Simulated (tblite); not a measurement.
**BSiH5SO (SMILES OBS[SiH3]): IPEA1-xTB**

What is the energy change on altering one bond length of BSiH5SO at IPEA1-xTB? 

The calculation is run with tblite 0.8.0.

31 further runs of the same task are left out: 31 set aside as unsound or not needed.

**1. The system as given**

BSiH5SO has 9 atoms, charge 0, and is taken as a singlet. As SMILES, `OBS[SiH3]`. The coordinates come from a GFN2-xTB relaxation. This is one conformer, not always the lowest.

Bond lengths: O1–B2 1.326 Å, B2–S3 1.804 Å, S3–Si4 2.150 Å, O1–H5 0.959 Å, B2–H6 1.168 Å, Si4–H7 1.463 Å, Si4–H8 1.464 Å, Si4–H9 1.449 Å. Some angles: O1–B2–S3 125.8°, B2–S3–Si4 105.6°, O1–B2–H6 117.2°, S3–B2–H6 117.0°, B2–O1–H5 120.8°, S3–Si4–H7 109.1°, S3–Si4–H8 109.1°, S3–Si4–H9 103.4°, H7–Si4–H8 108.9°, H7–Si4–H9 113.3°.

**2. Energy and gradient at IPEA1-xTB**

Input file input.xyz:

```xyz
9

O      0.300250     0.743270    -1.717590
B      1.032920     1.151350    -0.690370
S      0.888290     0.561260     1.008730
Si    -0.683750    -0.905480     0.979350
H     -0.380240     0.078000    -1.601860
H      1.844160     1.964410    -0.902570
H     -0.291570    -2.011610     0.105860
H     -1.901560    -0.290460     0.448280
H     -0.808510    -1.290730     2.370160
```

Input file xtb_job.py:

```python
import json
import numpy as np
from ase.io import read
from tblite.ase import TBLite
from ase.units import Debye

mol = read("input.xyz")
start = mol.get_positions()

mol.calc = TBLite(method="IPEA1-xTB", charge=0, accuracy=0.1, spin_polarization=1.0)
print(f"Energy: {mol.get_potential_energy():.6f} eV")
print(f"Dipole: {np.linalg.norm(mol.get_dipole_moment()) / Debye:.4f} D")
print("Charges:", np.round(mol.get_charges(), 4))
print("Forces (eV/angstrom):")
for a, F in zip(mol, mol.get_forces()):
    print(f"{a.symbol:<2} {F[0]:11.6f} {F[1]:11.6f} {F[2]:11.6f}")
json.dump(dict(energy=mol.get_potential_energy(), forces=mol.get_forces().tolist(), dipole=mol.get_dipole_moment().tolist(), charges=mol.get_charges().tolist(),
               symbols=mol.get_chemical_symbols(), start=start.tolist(), final=mol.positions.tolist()), open("results.json", "w"))
```

On the command line:

```bash
python xtb_job.py
```

Standard output:

```text
------------------------------------------------------------
  cycle        total energy    energy error   density error
------------------------------------------------------------
      1     -14.78012255665  -1.4924602E+01   3.1707693E-01
      2     -14.90264253862  -1.2251998E-01   1.8713853E-01
      3     -14.90770899140  -5.0664528E-03   9.4667436E-02
      4     -14.92672101800  -1.9012027E-02   1.3182786E-02
      5     -14.92817855877  -1.4575408E-03   2.8014532E-03
      6     -14.92820829964  -2.9740869E-05   8.9249444E-04
      7     -14.92821163190  -3.3322671E-06   2.4322468E-04
      8     -14.92821138195   2.4995098E-07   2.9212715E-04
      9     -14.92821196098  -5.7903090E-07   1.8816154E-05
     10     -14.92821196139  -4.0220449E-10   5.8514326E-06
     11     -14.92821196140  -1.8577140E-11   1.2670803E-06
------------------------------------------------------------

 total:                                   0.026 sec
Energy: -406.217338 eV
Dipole: 3.1252 D
Charges: [-0.2536  0.0545 -0.1524  0.1913  0.2639  0.0178 -0.0438 -0.045  -0.0328]
Forces (eV/angstrom):
O     0.302108    0.200328    0.294234
B    -0.059960    0.141153   -0.772552
S    -1.197163   -1.265390    0.543817
Si    0.692869    0.720287   -0.214067
H    -0.403458   -0.370500   -0.022021
H     0.454736    0.464209   -0.135618
H    -0.251699    0.440721    0.475987
H     0.505243   -0.372669    0.318887
H    -0.042675    0.041860   -0.488668
```

Run time: 1.6 s. Hardware: 1 thread of Intel Xeon at 2.50GHz (Skylake/Cascade Lake), shared host; peak memory 0.091 GiB.

**3. The distorted shape at the same level**

Input file xtb_job.py:

```python
import json
import numpy as np
from tblite.interface import Calculator

symbols = ["O", "B", "S", "Si", "H", "H", "H", "H", "H"]
numbers = np.array([8, 5, 16, 14, 1, 1, 1, 1, 1])
positions = np.array([  # bohr
    [1.013044, 1.820379, -3.237447],
    [2.397590, 2.591538, -1.296282],
    [2.124279, 1.476430, 1.914551],
    [-1.292100, -1.711109, 1.850703],
    [-0.272895, 0.563201, -3.018749],
    [3.930611, 4.127999, -1.697282],
    [-0.550987, -3.801392, 0.200046],
    [-3.593428, -0.548890, 0.847126],
    [-1.527862, -2.439126, 4.478953],
])

xtb = Calculator("IPEA1-xTB", numbers, positions, charge=0, uhf=0)
xtb.set("accuracy", 0.1)
xtb.add("spin-polarization", 1.0)
wfn = xtb.singlepoint()

print(f"total energy: {wfn.get('energy'):.8f} Eh")
eps = np.atleast_2d(wfn.get("orbital-energies")) * 27.211386
occ = np.atleast_2d(wfn.get("orbital-occupations"))
filled = occ.sum(axis=0) if eps.shape[0] == 1 else occ[0]
homo = np.nonzero(filled > 0.5)[0].max()
print(f"HOMO {eps[0, homo]:.4f} eV")
if homo + 1 < eps.shape[1]:
    print(f"LUMO {eps[0, homo + 1]:.4f} eV, gap {eps[0, homo + 1] - eps[0, homo]:.4f} eV")
mu = wfn.get("dipole") * 2.541746
print(f"|mu|: {np.linalg.norm(mu):.4f} D, components " + " ".join(f"{c:.4f}" for c in mu))
q = wfn.get("charges")
g = wfn.get("gradient")
print("atom     charge      dE/dx        dE/dy        dE/dz   (Eh/bohr)")
for i, s in enumerate(symbols):
    print(f"{s:<2}{i + 1:<3} {q[i]:9.4f} {g[i, 0]:12.7f} {g[i, 1]:12.7f} {g[i, 2]:12.7f}")
print(f"gradient norm {np.linalg.norm(g):.6f} Eh/bohr")
out = {k: np.asarray(wfn.get(k)).tolist() for k in ("energy", "gradient", "charges", "dipole", "orbital-energies", "orbital-occupations")}
out.update(symbols=symbols, positions=(positions * 0.529177210903).tolist())
json.dump(out, open("results.json", "w"))
```

On the command line:

```bash
python xtb_job.py
```

Standard output:

```text
------------------------------------------------------------
  cycle        total energy    energy error   density error
------------------------------------------------------------
      1     -14.72077093992  -1.4854932E+01   3.2133322E-01
      2     -14.86717300956  -1.4640207E-01   1.8477936E-01
      3     -14.87910063053  -1.1927621E-02   9.6808110E-02
      4     -14.89157894898  -1.2478318E-02   1.4993301E-02
      5     -14.89346101370  -1.8820647E-03   3.1568299E-03
      6     -14.89349689402  -3.5880325E-05   1.0287106E-03
      7     -14.89350178947  -4.8954516E-06   2.4874483E-04
      8     -14.89350127399   5.1548446E-07   3.5980237E-04
      9     -14.89350205657  -7.8258113E-07   2.4218354E-05
     10     -14.89350205606   5.0730442E-10   1.6153440E-05
     11     -14.89350205774  -1.6818582E-09   6.0830996E-07
------------------------------------------------------------

 total:                                   0.025 sec
total energy: -14.89350206 Eh
HOMO -11.8881 eV
LUMO -7.4131 eV, gap 4.4750 eV
|mu|: 4.4213 D, components -3.2634 -2.9245 -0.5874
atom     charge      dE/dx        dE/dy        dE/dz   (Eh/bohr)
O 1     -0.2643   -0.0025189   -0.0020902   -0.0008543
B 2      0.0393    0.0020292    0.0014774    0.0019551
S 3     -0.2159    0.0590383    0.0563568   -0.0036362
Si4      0.2416   -0.0422700   -0.0413693    0.0053034
H 5      0.2619    0.0073196    0.0067098    0.0004365
H 6      0.0153   -0.0094532   -0.0096257    0.0028225
H 7     -0.0293    0.0012743   -0.0115702   -0.0091240
H 8     -0.0305   -0.0131146    0.0038204   -0.0060918
H 9     -0.0180   -0.0023047   -0.0037089    0.0091890
gradient norm 0.105154 Eh/bohr
```

It took 0.37 s on 1 thread of Intel Xeon at 2.50GHz (Skylake/Cascade Lake), shared host.

**4. Results**

At IPEA1-xTB:

```
                                                          quantity         value
                                         first shape: total energy  -14.92821 Eh
                                        first shape: dipole moment        3.13 D
                             first shape: largest force on an atom    1.825 eV/Å
                                     distorted shape: total energy  -14.89350 Eh
                                    distorted shape: dipole moment        4.42 D
                                      distorted shape: HOMO energy     -11.89 eV
                                      distorted shape: LUMO energy      -7.41 eV
                                    distorted shape: HOMO–LUMO gap       4.48 eV
                         distorted shape: largest force on an atom    4.201 eV/Å
energy change with the S3–Si4 bond stretched from 2.150 to 2.473 Å      0.945 eV
```

**Reading.** With the S3–Si4 bond stretched from 2.150 to 2.473 Å the energy rises by 0.94 eV (21.8 kcal/mol). The first shape isn't relaxed at this level, so the change isn't measured from a minimum. The largest force (first shape) is 1.82 eV/Å: the shape isn't a stationary point for this species at this level.
